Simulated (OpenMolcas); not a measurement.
**CHClFGeN (SMILES N#[C][GeH]([F])[Cl]), step by step**

We compute a series of 9 runs (HF/ANO-RCC-VDZP, CASSCF(10,10)/ANO-RCC-VDZP, MC-PDFT[ftPBE](10,10)/ANO-RCC-VDZP, CASPT2(10,10)/ANO-RCC-VDZP, DMRG(10,10)/ANO-RCC-VDZP) of CHClFGeN. 

The results are computed with OpenMolcas 26.06.

1 further run of the same task is left out (set aside as unsound or not needed).

## (1) The system as given

The species is CHClFGeN (6 atoms), meant as a singlet with charge 0. SMILES: `N#[C][GeH]([F])[Cl]`. The shape is that of a PBE0-D4/def2-TZVP optimisation.

Bond lengths: N1–C2 1.151 Å, C2–Ge3 1.913 Å, Ge3–F4 1.718 Å, Ge3–Cl5 2.113 Å, Ge3–H6 1.520 Å. Angles: N1–C2–Ge3 178.0°, C2–Ge3–F4 105.5°, C2–Ge3–Cl5 108.2°, F4–Ge3–Cl5 107.8°, C2–Ge3–H6 113.0°, F4–Ge3–H6 109.5°, Cl5–Ge3–H6 112.5°.

## (2) The energy at HF/ANO-RCC-VDZP (DKH2, RICD fitting) (run 1)

File step1.input:

```
>>> EXPORT MOLCAS_PRINT=2

&GATEWAY
  BasisSet
  N.ANO-RCC-VDZP....
  N1 -1.036900 -2.307000 0.030700 angstrom
  End of Basis
  BasisSet
  C.ANO-RCC-VDZP....
  C2 -0.544000 -1.267300 0.040100 angstrom
  End of Basis
  BasisSet
  Ge.ANO-RCC-VDZP....
  Ge3 0.237100 0.477900 0.107700 angstrom
  End of Basis
  BasisSet
  F.ANO-RCC-VDZP....
  F4 1.896000 0.253800 -0.276600 angstrom
  End of Basis
  BasisSet
  Cl.ANO-RCC-VDZP....
  Cl5 -0.627600 1.648100 -1.423900 angstrom
  End of Basis
  BasisSet
  H.ANO-RCC-VDZP....
  H6 0.117300 1.130400 1.475800 angstrom
  End of Basis
  RICD

&SEWARD
  Relativistic=R02E00

&SCF
  PrOrbitals=1
```

On the command line:

```console
$ export MOLCAS_MEM=1860
$ pymolcas step1.input > step1.log
```

Log:

```text
--- Start Module: gateway ---
[...]
--- Stop Module: gateway /rc=_RC_ALL_IS_WELL_ ---
[...]
--- Start Module: seward ---
[...]
      Basis functions           92
--- Stop Module: seward /rc=_RC_ALL_IS_WELL_ ---
[...]
--- Start Module: scf ---
[...]
       Convergence after  13 Iterations
[...]
::    Total SCF energy                              -2750.5407912016
[...]
      Total spin, S                                     0.0000000000
[...]
      Total electronic charge=   72.000000
      Total            charge=   -0.000000
[...]
      Dipole Moment (debye):
      Origin of the operator (angstrom)=    0.0689    0.3319   -0.2885
                   X= -5.5857E-01               Y=  2.6565E+00               Z=  2.0410E+00           Total=  3.3963E+00
      Quadrupole Moment (debye*angstrom):
[...]
--- Stop Module: scf /rc=_RC_ALL_IS_WELL_ ---
[...]
```

Wall time 14 s (1 thread of Intel Xeon Platinum 8259CL at 2.50GHz (Skylake/Cascade Lake), shared host); peak memory 0.24 GiB.

## (3) A single-point energy at CASSCF(10,10)/ANO-RCC-VDZP (DKH2, RICD fitting) (run 2)

File step2.input:

```
&GATEWAY
BasisSet
N.ANO-RCC-VDZP....
N1 -1.036900 -2.307000 0.030700 angstrom
End of Basis
BasisSet
C.ANO-RCC-VDZP....
C2 -0.544000 -1.267300 0.040100 angstrom
End of Basis
BasisSet
Ge.ANO-RCC-VDZP....
Ge3 0.237100 0.477900 0.107700 angstrom
End of Basis
BasisSet
F.ANO-RCC-VDZP....
F4 1.896000 0.253800 -0.276600 angstrom
End of Basis
BasisSet
Cl.ANO-RCC-VDZP....
Cl5 -0.627600 1.648100 -1.423900 angstrom
End of Basis
BasisSet
H.ANO-RCC-VDZP....
H6 0.117300 1.130400 1.475800 angstrom
End of Basis
RICD
&SEWARD
Relativistic=R02E00
&RASSCF
FileOrb=$CurrDir/step1.ScfOrb
Spin=1
Nactel=10 0 0
Inactive=31
Ras2=10
OrbListing=Nothing
```

On the command line:

```console
$ export MOLCAS_MEM=1860
$ pymolcas step2.input > step2.log
```

Log:

```text
--- Start Module: gateway ---
[...]
--- Stop Module: gateway /rc=_RC_ALL_IS_WELL_ ---
[...]
--- Start Module: seward ---
[...]
      Basis functions           92
--- Stop Module: seward /rc=_RC_ALL_IS_WELL_ ---
[...]
--- Start Module: rasscf ---
[...]
      Number of active orbitals                 10
[...]
      Spin quantum number                      0.0
[...]
      Active orbitals                           10
[...]
      Number of CSFs                         19404
[...]
      Number of root(s) required                 1
[...]
      Convergence after 18 iterations
[...]
      printout of CI-coefficients larger than  0.05 for root  1
      energy=   -2750.674940
      conf/sym  1111111111     Coeff  Weight
             1  2222200000   0.95355 0.90926
           164  2202202000  -0.12983 0.01686
           181  2ud220ud00  -0.10720 0.01149
           212  2022200200  -0.13030 0.01698
           237  0222220000  -0.06653 0.00443
           288  u222ud000d   0.06493 0.00422
[...]
      Natural orbitals and occupation numbers for root  1
      sym 1:   1.971067   1.934100   1.934362   1.985365   1.985261   0.023770   0.065702   0.066009   0.017041   0.017322
      ************************************************************************************************************************
      *                                                    Final results                                                     *
[...]
::    RASSCF root number  1 Total energy:  -2750.67494016
[...]
      Total electronic charge=   72.000000
      Total            charge=   -0.000000
[...]
      Dipole Moment (debye):
      Origin of the operator (angstrom)=    0.0689    0.3319   -0.2885
                   X= -7.0270E-01               Y=  2.5068E+00               Z=  1.9557E+00           Total=  3.2562E+00
      Quadrupole Moment (debye*angstrom):
[...]
```

Run time: 25 s. Hardware: 1 thread of Intel Xeon Platinum 8259CL at 2.50GHz (Skylake/Cascade Lake), shared host; peak memory 0.24 GiB.

Runs 3 to 8 aren't shown in full; the table further down has their settings and results.

## (4) The energy at CASSCF(10,10)/ANO-RCC-VDZP (DKH2, RICD fitting, PCM dimethylsulfoxide) (run 9)

File step9.inp:

```
&GATEWAY
  BasisSet
  N.ANO-RCC-VDZP....
  N1 -1.036900 -2.307000 0.030700 angstrom
  End of Basis
  BasisSet
  C.ANO-RCC-VDZP....
  C2 -0.544000 -1.267300 0.040100 angstrom
  End of Basis
  BasisSet
  Ge.ANO-RCC-VDZP....
  Ge3 0.237100 0.477900 0.107700 angstrom
  End of Basis
  BasisSet
  F.ANO-RCC-VDZP....
  F4 1.896000 0.253800 -0.276600 angstrom
  End of Basis
  BasisSet
  Cl.ANO-RCC-VDZP....
  Cl5 -0.627600 1.648100 -1.423900 angstrom
  End of Basis
  BasisSet
  H.ANO-RCC-VDZP....
  H6 0.117300 1.130400 1.475800 angstrom
  End of Basis
  RICD
  RF-Input
  PCM-Model
  Solvent=dimethylsulfoxide
  End of RF-Input

&SEWARD
  Relativistic
  R02E00

&RASSCF
  FileOrb
  $CurrDir/step2.RasOrb
  Spin
  1
  Nactel
  10 0 0
  Inactive
  31
  Ras2
  10
  OrbListing
  Nothing
```

On the command line:

```console
$ export MOLCAS_MEM=1860
$ pymolcas step9.inp > step9.log
```

Log:

```text
--- Start Module: gateway ---
[...]
--- Stop Module: gateway /rc=_RC_ALL_IS_WELL_ ---
[...]
--- Start Module: seward ---
[...]
      Basis functions           92
--- Stop Module: seward /rc=_RC_ALL_IS_WELL_ ---
[...]
--- Start Module: rasscf ---
[...]
      Number of active orbitals                 10
[...]
      Spin quantum number                      0.0
[...]
      Active orbitals                           10
[...]
      Number of CSFs                         19404
[...]
      Number of root(s) required                 1
[...]
      Convergence after 12 iterations
[...]
      printout of CI-coefficients larger than  0.05 for root  1
      energy=   -2750.688748
      conf/sym  1111111111     Coeff  Weight
             1  2222200000   0.95411 0.91033
           164  2202202000  -0.13040 0.01700
           181  2ud220ud00  -0.10967 0.01203
           212  2022200200  -0.13105 0.01718
           237  0222220000  -0.06580 0.00433
           288  u222ud000d   0.06527 0.00426
[...]
      Natural orbitals and occupation numbers for root  1
      sym 1:   1.971398   1.934993   1.935343   1.985443   1.985333   0.023439   0.064721   0.065116   0.016950   0.017265
      ************************************************************************************************************************
      *                                                    Final results                                                     *
[...]
::    RASSCF root number  1 Total energy:  -2750.68874791
[...]
      Total electronic charge=   72.000000
      Total            charge=   -0.000000
[...]
      Dipole Moment (debye):
      Origin of the operator (angstrom)=    0.0689    0.3319   -0.2885
                   X= -7.1546E-01               Y=  3.1225E+00               Z=  2.6918E+00           Total=  4.1842E+00
      Quadrupole Moment (debye*angstrom):
[...]
```

Run time: 58 s. Hardware: 1 thread of Intel Xeon Platinum 8259CL at 2.50GHz (Skylake/Cascade Lake), shared host; peak memory 0.24 GiB.

## (5) The series

```
run                                                                                                                          level      active rule  inactive   energy (Eh)  dipole moment (D) of the reference  wall time
  1                                                                                           HF/ANO-RCC-VDZP (DKH2, RICD fitting)                –         –  -2750.540791                                3.40       14 s
  2                                                                                CASSCF(10,10)/ANO-RCC-VDZP (DKH2, RICD fitting)  frontier window        31  -2750.674940                                3.26       25 s
  3                                                                        CASSCF(10,10)/ANO-RCC-VDZP (DKH2, RICD fitting, root 1)  frontier window        31  -2750.674940                                3.26       32 s
  4                                                                        MC-PDFT[ftPBE](10,10)/ANO-RCC-VDZP (DKH2, RICD fitting)  frontier window        31  -2753.600049                                3.26       25 s
  5  CASPT2(10,10)/ANO-RCC-VDZP (DKH2, RICD fitting, ipea shift 0.25 Eh, pt2 variant SS, real shift 0.3 Eh, second multiplicity 3)  frontier window        31  -2751.231546                                   –    2.9 min
  6                                                              DMRG(10,10)/ANO-RCC-VDZP (DKH2, RICD fitting, bond dimension 128)  frontier window        31  -2750.674887                                3.25    2.3 min
  7  CASPT2(10,10)/ANO-RCC-VDZP (DKH2, RICD fitting, ipea shift 0.25 Eh, pt2 variant SS, real shift 0.3 Eh, second multiplicity 3)  frontier window        31  -2751.231546                                   –    2.9 min
  8                                                             CASSCF(10,10)/ANO-RCC-VDZP (DKH2, RICD fitting, population LoProp)  frontier window        31  -2750.674940                                3.26       17 s
  9                                                         CASSCF(10,10)/ANO-RCC-VDZP (DKH2, RICD fitting, PCM dimethylsulfoxide)  frontier window        31  -2750.688748                                4.18       58 s
```

## (6) Summary of results

| quantity | value |
| --- | --- |
| run 9, CASSCF(10,10)/ANO-RCC-VDZP: total energy | -2750.68875 Eh |
| run 9, CASSCF(10,10)/ANO-RCC-VDZP: dipole moment (CASSCF density) | 4.18 D |
| energy change from gas to solvent at fixed shape | -0.376 eV |

What this shows: The solvent model (PCM, dimethylsulfoxide) lowers the energy by 0.38 eV (−8.7 kcal/mol) at the same shape. It holds the electrostatic part alone, without cavity or dispersion terms. Below the HF energy at the same shape and in the same basis (ANO-RCC-VDZP): CASSCF(10,10) -134.1 mEh; CASPT2(10,10) -690.8 mEh; DMRG(10,10) -134.1 mEh. Active-space methods hold only the correlation inside their space unless a perturbation or CI step follows. All runs together took 11 min, the longest 2.9 min.
